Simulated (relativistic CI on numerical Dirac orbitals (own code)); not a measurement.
# Og: one ion under different settings, part 2 of 2

Aim: see what numerical and physical settings do to the SCF, the total energy and the lowest levels of Og.

Calculated with an in-house relativistic CI code, version 3; Dirac-Coulomb-Breit CI, KLI orbitals optimised for each configuration.

## (6) Iteration limit 20, start potential previous, Breit term off

Input settings:

```ini
atom Og  Z=118  charge=0  electrons=118
nucleus A=295  rms_radius_fm=6.1352
hamiltonian dirac-coulomb  breit=off  qed=on  c_scale=1
orbitals kli  potential=per-configuration
slater_scale 1
correlation none
mixing on
grid step=0.0125 r_max=393.8
scf mixing=0.4 start=previous max_iterations=20 tolerance=2e-08 node_fill=0.05
configurations
  [Rn] 5f14 6d10 7s2 7p6
  [Rn] 5f14 6d10 7s2 7p5 7d
  [Rn] 5f14 6d10 7s2 7p5 8s
  [Rn] 5f14 6d10 7s2 7p5 8d
  [Rn] 5f14 6d10 7s2 7p5 8p
end
```

Result record:

```text
{
  "status": "converged",
  "levels [i, E_cm, J2, conf, term, w_term]": [
    [0, 0, 0, "7p6", "1S", 0.9994],
    [1, 28787.854, 4, "7p5 8s", "3P*", 0.9851],
    [2, 32956.414, 2, "7p5 8s", "1P*", 0.6195],
    [3, 42809.309, 2, "7p5 8p", "3S", 0.4698],
    [4, 43417.466, 4, "7p5 8p", "3D", 0.4984],
    [5, 46109.515, 6, "7p5 8p", "3D", 1],
    [6, 46329.277, 2, "7p5 8p", "1P", 0.6429],
    [7, 46994.886, 4, "7p5 8p", "3P", 0.7154],
    "... 22 more rows left out ..."
  ],
  "total_energy [Ha]": -54737.985329,
  "n_levels_all": 39,
  "overlap": 4.28181e-11,
  "scf_iterations": [11, 12, 10, 13, 11],
  "orbital_energies [Ha]": {"1s": -8132.58, "2s": -1697.87, "2p1/2": -1665.13, "2p3/2": -1123.63, "3s": -461.149, "3p1/2": -442.926, "3p3/2": -310.832, "3d3/2": -280.188, "3d5/2": -259.322, "4s": -135.897, "4p1/2": -126.46, "4p3/2": -88.1025, "4d3/2": -73.0293, "4d5/2": -67.2312, "4f5/2": -47.5853, "4f7/2": -45.8519, "5s": -37.4708, "5p1/2": -33.0582, "5p3/2": -21.7259, "5d3/2": -15.1919, "5d5/2": -13.6602, "5f5/2": -5.82328, "5f7/2": -5.46829, "6s": -8.06622, "6p1/2": -6.33325, "6p3/2": -3.6231, "6d3/2": -1.52194, "6d5/2": -1.27134, "7s": -1.08806, "7p1/2": -0.635917, "7p3/2": -0.303455},
  "configurations [conf, odd, states, E_av_Ha, breit_Ha, qed_Ha]": [
    ["7p6", 0, 1, -54806.33288, 0, 68.35],
    ["7p5 7d", 1, 60, -54805.97028, 0, 68.35],
    ["7p5 8s", 1, 12, -54806.05679, 0, 68.35],
    ["7p5 8d", 1, 60, -54805.94323, 0, 68.35],
    ["7p5 8p", 0, 36, -54805.98839, 0, 68.35]
  ],
  "scf_steps of the first configuration [iteration, E_Ha, residual, outer_eigenvalue_Ha]": [
    [1, -54793.56663, 1.87, -0.1514],
    [2, -54803.10778, 1, -0.269],
    [3, -54806.1285, 0.243, -0.3034],
    [4, -54806.31598, 0.0349, -0.3052],
    [5, -54806.33051, 0.00966, -0.3025],
    [6, -54806.33238, 0.00143, -0.3032],
    [7, -54806.33283, 0.000356, -0.3037],
    [8, -54806.33287, 5.8e-05, -0.3034],
    [9, -54806.33288, 1.98e-05, -0.3035],
    [10, -54806.33288, 1.55e-06, -0.3035],
    [11, -54806.33288, 1.38e-08, -0.3034]
  ]
}
```

Wall time 0.92 s (1 thread of Neoverse-V1, shared host).

## (7) Potential mixing 2.5

Input settings:

```ini
atom Og  Z=118  charge=0  electrons=118
nucleus A=295  rms_radius_fm=6.1352
hamiltonian dirac-coulomb  breit=on  qed=on  c_scale=1
orbitals kli  potential=per-configuration
slater_scale 1
correlation none
mixing on
grid step=0.0125 r_max=393.8
scf mixing=2.5 start=green max_iterations=64 tolerance=2e-08 node_fill=0.05
configurations
  [Rn] 5f14 6d10 7s2 7p6
  [Rn] 5f14 6d10 7s2 7p5 7d
  [Rn] 5f14 6d10 7s2 7p5 8s
  [Rn] 5f14 6d10 7s2 7p5 8d
  [Rn] 5f14 6d10 7s2 7p5 8p
end
```

Result record:

```text
{
  "status": "converged",
  "levels [i, E_cm, J2, conf, term, w_term]": [
    [0, 0, 0, "7p6", "1S", 0.9997],
    [1, 29017.384, 4, "7p5 8s", "3P*", 0.985],
    [2, 33184.707, 2, "7p5 8s", "1P*", 0.6192],
    [3, 43068.185, 2, "7p5 8p", "3S", 0.4727],
    [4, 43680.01, 4, "7p5 8p", "3D", 0.4983],
    [5, 46308.141, 6, "7p5 8p", "3D", 1],
    [6, 46532.098, 2, "7p5 8p", "1P", 0.6438],
    [7, 47193.988, 4, "7p5 8p", "3P", 0.7162],
    "... 22 more rows left out ..."
  ],
  "total_energy [Ha]": -54638.993553,
  "n_levels_all": 39,
  "overlap": 4.28187e-11,
  "scf_iterations": [21, 29, 24, 34, 24],
  "orbital_energies [Ha]": {"1s": -8132.58, "2s": -1697.87, "2p1/2": -1665.13, "2p3/2": -1123.63, "3s": -461.149, "3p1/2": -442.926, "3p3/2": -310.832, "3d3/2": -280.188, "3d5/2": -259.322, "4s": -135.897, "4p1/2": -126.46, "4p3/2": -88.1025, "4d3/2": -73.0293, "4d5/2": -67.2312, "4f5/2": -47.5853, "4f7/2": -45.8519, "5s": -37.4708, "5p1/2": -33.0582, "5p3/2": -21.7259, "5d3/2": -15.1919, "5d5/2": -13.6602, "5f5/2": -5.82328, "5f7/2": -5.46829, "6s": -8.06622, "6p1/2": -6.33325, "6p3/2": -3.6231, "6d3/2": -1.52194, "6d5/2": -1.27134, "7s": -1.08806, "7p1/2": -0.635917, "7p3/2": -0.303455},
  "configurations [conf, odd, states, E_av_Ha, breit_Ha, qed_Ha]": [
    ["7p6", 0, 1, -54806.33288, 98.99, 68.35],
    ["7p5 7d", 1, 60, -54805.97028, 98.99, 68.35],
    ["7p5 8s", 1, 12, -54806.05679, 98.99, 68.35],
    ["7p5 8d", 1, 60, -54805.94323, 98.99, 68.35],
    ["7p5 8p", 0, 36, -54805.98839, 98.99, 68.35]
  ],
  "scf_steps of the first configuration [iteration, E_Ha, residual, outer_eigenvalue_Ha]": [
    [1, -54768.83501, 3.18, -0.3856],
    [2, -54064.63611, 14.5, -0.08683],
    [3, -54719.59263, 4.51, -1.839],
    [4, -54801.55806, 0.994, -0.5717],
    [5, -54806.09966, 0.39, -0.6672],
    [6, -54806.11731, 0.369, -0.6245],
    [7, -54806.26549, 0.227, -0.5031],
    [8, -54805.93608, 0.489, -0.7845],
    [9, -54806.32676, 0.106, -0.393],
    [10, -54806.31294, 0.147, -0.4294],
    [11, -54806.33226, 0.0059, -0.3],
    [12, -54806.33297, 0.000319, -0.3037],
    [13, -54806.33289, 0.000386, -0.3033],
    [14, -54806.33284, 0.00011, -0.3034],
    [15, -54806.33292, 0.000129, -0.3035],
    [16, -54806.33288, 4.56e-05, -0.3035],
    [17, -54806.33288, 2.92e-05, -0.3035],
    [18, -54806.33288, 3.39e-06, -0.3034],
    [19, -54806.33288, 5.65e-07, -0.3035],
    [20, -54806.33288, 9.72e-07, -0.3035],
    [21, -54806.33288, 7.62e-09, -0.3034]
  ]
}
```

Wall time 1.8 s (1 thread of Neoverse-V1, shared host).

The value lies outside the usual range, yet the result is unchanged in this case.

## (8) Node fill 5

The settings differ from step 7 so:

```diff
@@ -8,3 +8,3 @@
 grid step=0.0125 r_max=393.8
-scf mixing=2.5 start=green max_iterations=64 tolerance=2e-08 node_fill=0.05
+scf mixing=0.4 start=green max_iterations=75 tolerance=2e-08 node_fill=5
 configurations
```

Result record:

```text
{
  "status": "converged",
  "levels [i, E_cm, J2, conf, term, w_term]": [
    [0, 0, 0, "7p6", "1S", 0.876],
    [1, 29760.752, 4, "7p5 8s", "3P*", 0.9874],
    [2, 33743.935, 2, "7p5 8s", "1P*", 0.6263],
    [3, 44127.132, 2, "7p5 8p", "3P", 0.4861],
    [4, 44431.43, 4, "7p5 8p", "3D", 0.4996],
    [5, 47272.3, 0, "7p5 7d", "3P*", 0.876],
    [6, 47888.407, 6, "7p5 8p", "3D", 1],
    [7, 47963.554, 2, "7p5 8p", "1P", 0.6131],
    "... 22 more rows left out ..."
  ],
  "total_energy [Ha]": -54637.876047,
  "n_levels_all": 39,
  "overlap": 4.2693e-11,
  "scf_iterations": [12, 15, 15, 15, 15],
  "orbital_energies [Ha]": {"1s": -8109.91, "2s": -1686.16, "2p1/2": -1651.41, "2p3/2": -1113.6, "3s": -455.607, "3p1/2": -436.888, "3p3/2": -306.13, "3d3/2": -275.175, "3d5/2": -254.653, "4s": -133.166, "4p1/2": -123.608, "4p3/2": -85.8771, "4d3/2": -70.7635, "4d5/2": -65.1162, "4f5/2": -45.4765, "4f7/2": -43.8059, "5s": -36.3535, "5p1/2": -31.9311, "5p3/2": -20.855, "5d3/2": -14.3771, "5d5/2": -12.8988, "5f5/2": -5.19235, "5f7/2": -4.85833, "6s": -7.62425, "6p1/2": -5.91188, "6p3/2": -3.31597, "6d3/2": -1.28957, "6d5/2": -1.06146, "7s": -0.959447, "7p1/2": -0.531984, "7p3/2": -0.248252},
  "configurations [conf, odd, states, E_av_Ha, breit_Ha, qed_Ha]": [
    ["7p6", 0, 1, -54804.23357, 98.24, 68.16],
    ["7p5 7d", 1, 60, -54803.87913, 98.24, 68.16],
    ["7p5 8s", 1, 12, -54803.96334, 98.24, 68.16],
    ["7p5 8d", 1, 60, -54803.8547, 98.24, 68.16],
    ["7p5 8p", 0, 36, -54803.89377, 98.24, 68.16]
  ],
  "scf_steps of the first configuration [iteration, E_Ha, residual, outer_eigenvalue_Ha]": [
    [1, -54768.83501, 3.63, -0.3856],
    [2, -54800.03934, 1.76, -0.2092],
    [3, -54804.01402, 0.762, -0.2386],
    [4, -54804.16928, 0.11, -0.2552],
    [5, -54804.19776, 0.0152, -0.2457],
    [6, -54804.25163, 0.00591, -0.2495],
    [7, -54804.22596, 0.00264, -0.2479],
    [8, -54804.23469, 0.000392, -0.2483],
    [9, -54804.23353, 5.78e-05, -0.2482],
    [10, -54804.23356, 6.13e-06, -0.2483],
    [11, -54804.23357, 2.97e-07, -0.2482],
    [12, -54804.23357, 1.66e-08, -0.2482]
  ]
}
```

Run time: 1.2 s. Hardware: 1 thread of Neoverse-V1, shared host.

This setting is unsound; the numbers are not properties of the ion.

## (9) Comparison

The summary covers parts 1 to 2.

| setting | total energy less usual (Ha) | largest shift of a level among the lowest eight of both runs, same label and place (cm⁻¹) | SCF iterations | time | lowest level | kind of change |
| --- | --- | --- | --- | --- | --- | --- |
| usual | 0 | 0 | 69 | 1.2 s | 7p6 1S0 | - |
| start potential thomas-fermi | 0 | 0 | 65 | 1.1 s | 7p6 1S0 | numerical |
| speed-of-light factor 0.8, QED terms off, nuclear radius 7.9758 | -1.34e+04 | 35200 | 75 | 1.3 s | 7p5 8s 3P°2 | unphysical constant |
| iteration limit 20 | 0 | 0 | 69 | 1.2 s | 7p6 1S0 | numerical |
| iteration limit 20, start potential previous, Breit term off | -99 | 263 | 57 | 0.92 s | 7p6 1S0 | model term |
| potential mixing 2.5 | 0 | 0.0173 | 132 | 1.8 s | 7p6 1S0 | extreme, harmless here |
| node fill 5 | 1.12 | 1580 | 72 | 1.2 s | 7p6 1S0 | unsound |

## (10) Results

```
                    quantity           value
lowest level, usual settings         7p6 1S0
                total energy  -54638.9936 Ha
            first excitation      29017 cm⁻¹
```

In words: The lowest level changes under «speed-of-light factor 0.8, QED terms off, nuclear radius 7.9758». Among the runs whose levels can be followed, they move most under «speed-of-light factor 0.8, QED terms off, nuclear radius 7.9758» (unphysical constant), by up to 35200 cm⁻¹. No visible change in the result comes from «start potential thomas-fermi» or «iteration limit 20» or «potential mixing 2.5». «Potential mixing 2.5» costs 132 SCF iterations against 69. Under «speed-of-light factor 0.8, QED terms off, nuclear radius 7.9758» the program warns: orbitals of one symmetry overlap by 1.6e-02. Only the listed configurations are in the model. In a near-neutral ion this small CI can misplace whole configurations by 10,000 cm⁻¹ or more, above all where the count of f electrons changes.
